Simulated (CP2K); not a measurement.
**HF-D4/ccGRB-T (core potential, admm exchange PBEX, admm type ADMM1, ngrids 5) run of AlCl2F (SMILES [F][Al]([Cl])[Cl])**

What is the energy difference between two shapes of AlCl2F at HF-D4/ccGRB-T (core potential, admm exchange PBEX, admm type ADMM1, ngrids 5)? The job is set up through an ASE script.

The calculation is run with CP2K 2026.2.

3 further runs of the same task are left out: 3 set aside as unsound or not needed.

### 1 Starting point

AlCl2F has 4 atoms, charge 0, and is taken as a singlet. SMILES: `[F][Al]([Cl])[Cl]`. Geometry: a GFN2-xTB relaxation, a rough one for these elements and not checked as a minimum.

Bond lengths: F1–Al2 1.655 Å, Al2–Cl3 2.019 Å, Al2–Cl4 2.018 Å. Angles: F1–Al2–Cl3 116.3°, F1–Al2–Cl4 116.3°, Cl3–Al2–Cl4 127.3°.

### 2 Energy and gradient at HF-D4/ccGRB-T (core potential, admm exchange PBEX, admm type ADMM1, ngrids 5)

job.py

```python
import numpy as np
from ase import Atoms
from ase.calculators.cp2k import CP2K

atoms = Atoms(['F', 'Al', 'Cl', 'Cl'],
              positions=[(0.084610, 0.379070, 1.643230),
                         (0.002880, 0.008800, 0.032640),
                         (1.230480, -1.457880, -0.612840),
                         (-1.317980, 1.070000, -1.063040)])
atoms.set_cell([9.7, 9.7, 9.7])
atoms.center()
inp = """
&FORCE_EVAL
  METHOD QUICKSTEP
  &DFT
    BASIS_SET_FILE_NAME BASIS_ccGRB_UZH
    BASIS_SET_FILE_NAME BASIS_ADMM_UZH
    POTENTIAL_FILE_NAME POTENTIAL_UZH
    &QS
      METHOD GPW
      EPS_DEFAULT 1.0E-10
    &END QS
    &MGRID
      CUTOFF 500
      REL_CUTOFF 40
      NGRIDS 5
    &END MGRID
    &POISSON
      PERIODIC NONE
      POISSON_SOLVER WAVELET
    &END POISSON
    &SCF
      SCF_GUESS ATOMIC
      EPS_SCF 1.0E-07
      MAX_SCF 50
      &OT
        MINIMIZER DIIS
        PRECONDITIONER FULL_ALL
      &END OT
      &OUTER_SCF
        EPS_SCF 1.0E-07
        MAX_SCF 5
      &END OUTER_SCF
    &END SCF
    &XC
      &XC_FUNCTIONAL NONE
      &END XC_FUNCTIONAL
      &HF
        FRACTION 1
        &SCREENING
          EPS_SCHWARZ 1.0E-09
        &END SCREENING
        &MEMORY
          MAX_MEMORY 1050
        &END MEMORY
      &END HF
      &VDW_POTENTIAL
        POTENTIAL_TYPE PAIR_POTENTIAL
        &PAIR_POTENTIAL
          TYPE DFTD4
          REFERENCE_FUNCTIONAL HF
        &END PAIR_POTENTIAL
      &END VDW_POTENTIAL
    &END XC
    &AUXILIARY_DENSITY_MATRIX_METHOD
      ADMM_TYPE ADMM1
      EXCH_CORRECTION_FUNC PBEX
    &END AUXILIARY_DENSITY_MATRIX_METHOD
    &PRINT
      &MOMENTS
        PERIODIC F
        REFERENCE COM
        MAX_MOMENT 1
      &END MOMENTS
      &MO_CUBES
        NLUMO 1
        NHOMO -1
        WRITE_CUBE F
      &END MO_CUBES
      &HIRSHFELD OFF
      &END HIRSHFELD
    &END PRINT
  &END DFT
  &SUBSYS
    &KIND F
      BASIS_SET ORB ccGRB-T-q7
      BASIS_SET AUX_FIT admm-dzp-q7
      POTENTIAL GTH-PBE0-q7
    &END KIND
    &KIND Al
      BASIS_SET ORB ccGRB-T-q3
      BASIS_SET AUX_FIT admm-dzp-q3
      POTENTIAL GTH-PBE0-q3
    &END KIND
    &KIND Cl
      BASIS_SET ORB ccGRB-T-q7
      BASIS_SET AUX_FIT admm-dzp-q7
      POTENTIAL GTH-PBE0-q7
    &END KIND
  &END SUBSYS
&END FORCE_EVAL
"""
calculator = CP2K(command="cp2k.psmp -s", label="run", inp=inp, basis_set=None, basis_set_file=None, potential_file=None, pseudo_potential=None, xc=None, cutoff=None, max_scf=None, charge=None, uks=False,
            force_eval_method=None, print_level="LOW", poisson_solver=None, stress_tensor=False)
atoms.calc = calculator
e = atoms.get_potential_energy()
f = atoms.get_forces()
print(f"energy = {e:.6f} eV")
print("forces (eV/angstrom):")
for s, v in zip(atoms.get_chemical_symbols(), f):
    print(f"{s:2s} {v[0]:10.5f} {v[1]:10.5f} {v[2]:10.5f}")
```

Launch:

```sh
$ OMP_NUM_THREADS=1 python job.py
```

The program printed:

```text
energy = -1514.136581 eV
forces (eV/angstrom):
F    -0.07807   -0.11413   -0.48380
Al    0.07988    0.31817    1.45957
Cl    0.50367   -0.64266   -0.42436
Cl   -0.56721    0.41654   -0.62450
```

run.out (excerpt; [...] marks lines left out):

```text
CP2K| version string:                                       CP2K version 2026.2
[...]
 GLOBAL| Method name                                                        CP2K
[...]
 GLOBAL| Run type                                                   ENERGY_FORCE
[...]
                             - Atoms:                                          4
[...]
                             - Spherical basis functions:                    116
[...]
  *** SCF run converged in     2 steps ***
[...]
  Dipole moment [Debye]
[... 4 lines left out ...]
      -1.60187099     -1.13087346     -1.11925314     -0.68556708
[...]
 HOMO - LUMO gap [eV] :   14.609499
 ENERGY| Total FORCE_EVAL ( QS ) energy [hartree]            -55.643497923266750
[...]
```

Wall time 3.1 min (1 thread of Arm Neoverse V2, shared host); peak memory 1.1 GiB.

### 3 The distorted shape

run.py

```python
import numpy as np
from ase import Atoms
from ase.calculators.cp2k import CP2K

atoms = Atoms(['F', 'Al', 'Cl', 'Cl'],
              positions=[(0.089216, 0.372758, 1.613413),
                         (0.000970, 0.013192, 0.047457),
                         (1.238075, -1.458998, -0.638529),
                         (-1.293167, 1.054113, -1.066246)])
atoms.set_cell([9.7, 9.7, 9.7])
atoms.center()
inp = """
&FORCE_EVAL
   METHOD QS
   &DFT
      BASIS_SET_FILE_NAME BASIS_ccGRB_UZH
      BASIS_SET_FILE_NAME BASIS_ADMM_UZH
      POTENTIAL_FILE_NAME POTENTIAL_UZH
      &QS
         METHOD GPW
         EPS_DEFAULT 1.0E-10
      &END QS
      &MGRID
         CUTOFF 500
         REL_CUTOFF 40
         NGRIDS 5
      &END MGRID
      &POISSON
         PERIODIC NONE
         POISSON_SOLVER WAVELET
      &END POISSON
      &SCF
         SCF_GUESS ATOMIC
         EPS_SCF 1.0E-07
         MAX_SCF 50
         &OT
            MINIMIZER DIIS
            PRECONDITIONER FULL_ALL
         &END OT
         &OUTER_SCF
            EPS_SCF 1.0E-07
            MAX_SCF 5
         &END OUTER_SCF
      &END SCF
      &XC
         &XC_FUNCTIONAL NONE
         &END XC_FUNCTIONAL
         &HF
            FRACTION 1
            &SCREENING
               EPS_SCHWARZ 1.0E-09
            &END SCREENING
            &MEMORY
               MAX_MEMORY 1050
            &END MEMORY
         &END HF
         &VDW_POTENTIAL
            POTENTIAL_TYPE PAIR_POTENTIAL
            &PAIR_POTENTIAL
               TYPE DFTD4
               REFERENCE_FUNCTIONAL HF
            &END PAIR_POTENTIAL
         &END VDW_POTENTIAL
      &END XC
      &AUXILIARY_DENSITY_MATRIX_METHOD
         ADMM_TYPE ADMM1
         EXCH_CORRECTION_FUNC PBEX
      &END AUXILIARY_DENSITY_MATRIX_METHOD
      &PRINT
         &MOMENTS
            PERIODIC F
            REFERENCE COM
            MAX_MOMENT 1
         &END MOMENTS
         &MO_CUBES
            NLUMO 1
            NHOMO -1
            WRITE_CUBE F
         &END MO_CUBES
         &HIRSHFELD OFF
         &END HIRSHFELD
      &END PRINT
   &END DFT
   &SUBSYS
      &KIND F
         BASIS_SET ORB ccGRB-T-q7
         BASIS_SET AUX_FIT admm-dzp-q7
         POTENTIAL GTH-PBE0-q7
      &END KIND
      &KIND Al
         BASIS_SET ORB ccGRB-T-q3
         BASIS_SET AUX_FIT admm-dzp-q3
         POTENTIAL GTH-PBE0-q3
      &END KIND
      &KIND Cl
         BASIS_SET ORB ccGRB-T-q7
         BASIS_SET AUX_FIT admm-dzp-q7
         POTENTIAL GTH-PBE0-q7
      &END KIND
   &END SUBSYS
&END FORCE_EVAL
"""
cp2k = CP2K(command="cp2k.psmp -s", label="run", inp=inp, basis_set=None, basis_set_file=None, potential_file=None, pseudo_potential=None, xc=None, cutoff=None, max_scf=None, charge=None, uks=False,
            force_eval_method=None, print_level="LOW", poisson_solver=None, stress_tensor=False)
atoms.calc = cp2k
print("E / eV:", round(atoms.get_potential_energy(), 6))
forces = atoms.get_forces()
print(np.array2string(forces, precision=5, suppress_small=True))
print("largest force / (eV/A): %.4f" % np.linalg.norm(forces, axis=1).max())
```

Launch:

```sh
$ OMP_NUM_THREADS=1 python run.py
```

The program printed:

```text
E / eV: -1514.130299
[[-0.03009  0.21109  0.84896]
 [ 0.58064 -0.53622  0.14356]
 [ 0.23799 -0.3293  -0.24896]
 [-0.87697  0.65902 -0.86965]]
largest force / (eV/A): 1.3999
```

run.out (excerpt; [...] marks lines left out):

```text
CP2K| version string:                                       CP2K version 2026.2
[...]
 GLOBAL| Method name                                                        CP2K
[...]
 GLOBAL| Run type                                                   ENERGY_FORCE
[...]
                             - Atoms:                                          4
[...]
                             - Spherical basis functions:                    116
[...]
  *** SCF run converged in     1 steps ***
[...]
  Dipole moment [Debye]
[... 4 lines left out ...]
      -1.61629866     -1.13012546     -1.11511525     -0.69658433
[...]
 HOMO - LUMO gap [eV] :   14.562122
 ENERGY| Total FORCE_EVAL ( QS ) energy [hartree]            -55.643267055241367
[...]
```

Run time: 3 min. Hardware: 1 thread of Arm Neoverse V2, shared host; peak memory 1.1 GiB.

### 4 What came out

Level: HF-D4/ccGRB-T (core potential, admm exchange PBEX, admm type ADMM1, ngrids 5).

| quantity | value |
| --- | --- |
| first shape: total energy | -55.64350 Eh |
| first shape: dipole moment | 1.09 D |
| first shape: HOMO energy | -13.38 eV |
| first shape: LUMO energy | 1.23 eV |
| first shape: HOMO–LUMO gap | 14.61 eV |
| first shape: dispersion energy | -32.06 kJ/mol |
| distorted shape: total energy | -55.64327 Eh |
| distorted shape: dipole moment | 0.78 D |
| distorted shape: HOMO energy | -13.30 eV |
| distorted shape: LUMO energy | 1.27 eV |
| distorted shape: HOMO–LUMO gap | 14.56 eV |
| distorted shape: dispersion energy | -32.35 kJ/mol |
| energy change with the atoms displaced | 0.006 eV |

With the atoms displaced the energy rises by 0.01 eV (0.6 kJ/mol). The first shape isn't relaxed at this level, so the change isn't measured from a minimum.
